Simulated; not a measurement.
# VClO: the cost of one run

Computed with an electronic-structure code (DFT PBE with spin–orbit coupling, plane waves, PAW (the target; the first runs use scalar-relativistic PBE), unless a step's input says otherwise).

1 further run of the same task is left out (set aside as unsound or not needed).

## 1. The starting structure

The structure is orthorhombic, space group Pmmn (No. 59). Conventional cell: a = 3.311 Å, b = 3.793 Å, c = 7.936 Å, α = 90.00°, β = 90.00°, γ = 90.00°. Around V (site symmetry mm2) lie 4 O at 1.97 to 2.09 Å and 2 Cl at 2.37 Å. Around Cl (site symmetry mm2) lie 2 V at 2.37 Å. O (site symmetry mm2) is surrounded by 4 V at 1.97 to 2.09 Å.

As a file:

```cif
data_structure
_symmetry_space_group_name_H-M 'Pmmn:1'
_symmetry_Int_Tables_number 59
_cell_length_a 3.3110
_cell_length_b 3.7926
_cell_length_c 7.9363
_cell_angle_alpha 90.000
_cell_angle_beta 90.000
_cell_angle_gamma 90.000
_cell_volume 99.66
loop_
_atom_site_label
_atom_site_type_symbol
_atom_site_symmetry_multiplicity
_atom_site_Wyckoff_symbol
_atom_site_fract_x
_atom_site_fract_y
_atom_site_fract_z
_atom_site_occupancy
V1 V 2 b 0.00000 0.50000 0.11480 1
Cl1 Cl 2 a 0.50000 0.50000 0.32790 1
O1 O 2 a 0.50000 0.50000 0.95420 1
```

The moments start at V 2.00 μB.

## 2. Relaxing cell and atoms (PBE, 6×6×4 mesh)

File input.yaml:

```yaml
crystal:
  lattice:
    - [3.3109635357, 0.0, 0.0]
    - [0.0, 3.7925582318, 0.0]
    - [0.0, 0.0, 7.9362792628]
  atoms:
    - { symbol: V, position: [0.0, 0.5, 0.1148], spin: 2.0 }
    - { symbol: V, position: [0.5, 0.0, 0.8852], spin: 2.0 }
    - { symbol: Cl, position: [0.5, 0.5, 0.3279] }
    - { symbol: Cl, position: [0.0, 0.0, 0.6721] }
    - { symbol: O, position: [0.5, 0.5, 0.9542] }
    - { symbol: O, position: [0.0, 0.0, 0.0458] }
basis:
  ecutwfc: 420
  ecutrho_ratio: 4
kpoints:
  mp_grid: { grid: [6, 6, 4] }
hamiltonian:
  xc: pbe
scf:
  occupations: { method: gaussian, width: 0.05 }
output:
  forces: true
  stress: true
  eigenvalues: true
  populations: true
magnetization:
  spin_polarized: true
relax:
  f_tol: 0.03
  max_steps: 60
  cell: { stress_tol: 0.3 }
```

On the command line:

```console
$ dft run input.yaml --threads 4 --pin off --max-ram 7168MiB --backend cpu --events-out ev --progress --plain --runs-dir out
```

What time and memory should one allow on 4 threads of Arm Neoverse V2, shared host?

About 55 s, with a peak of 0.61 GiB.
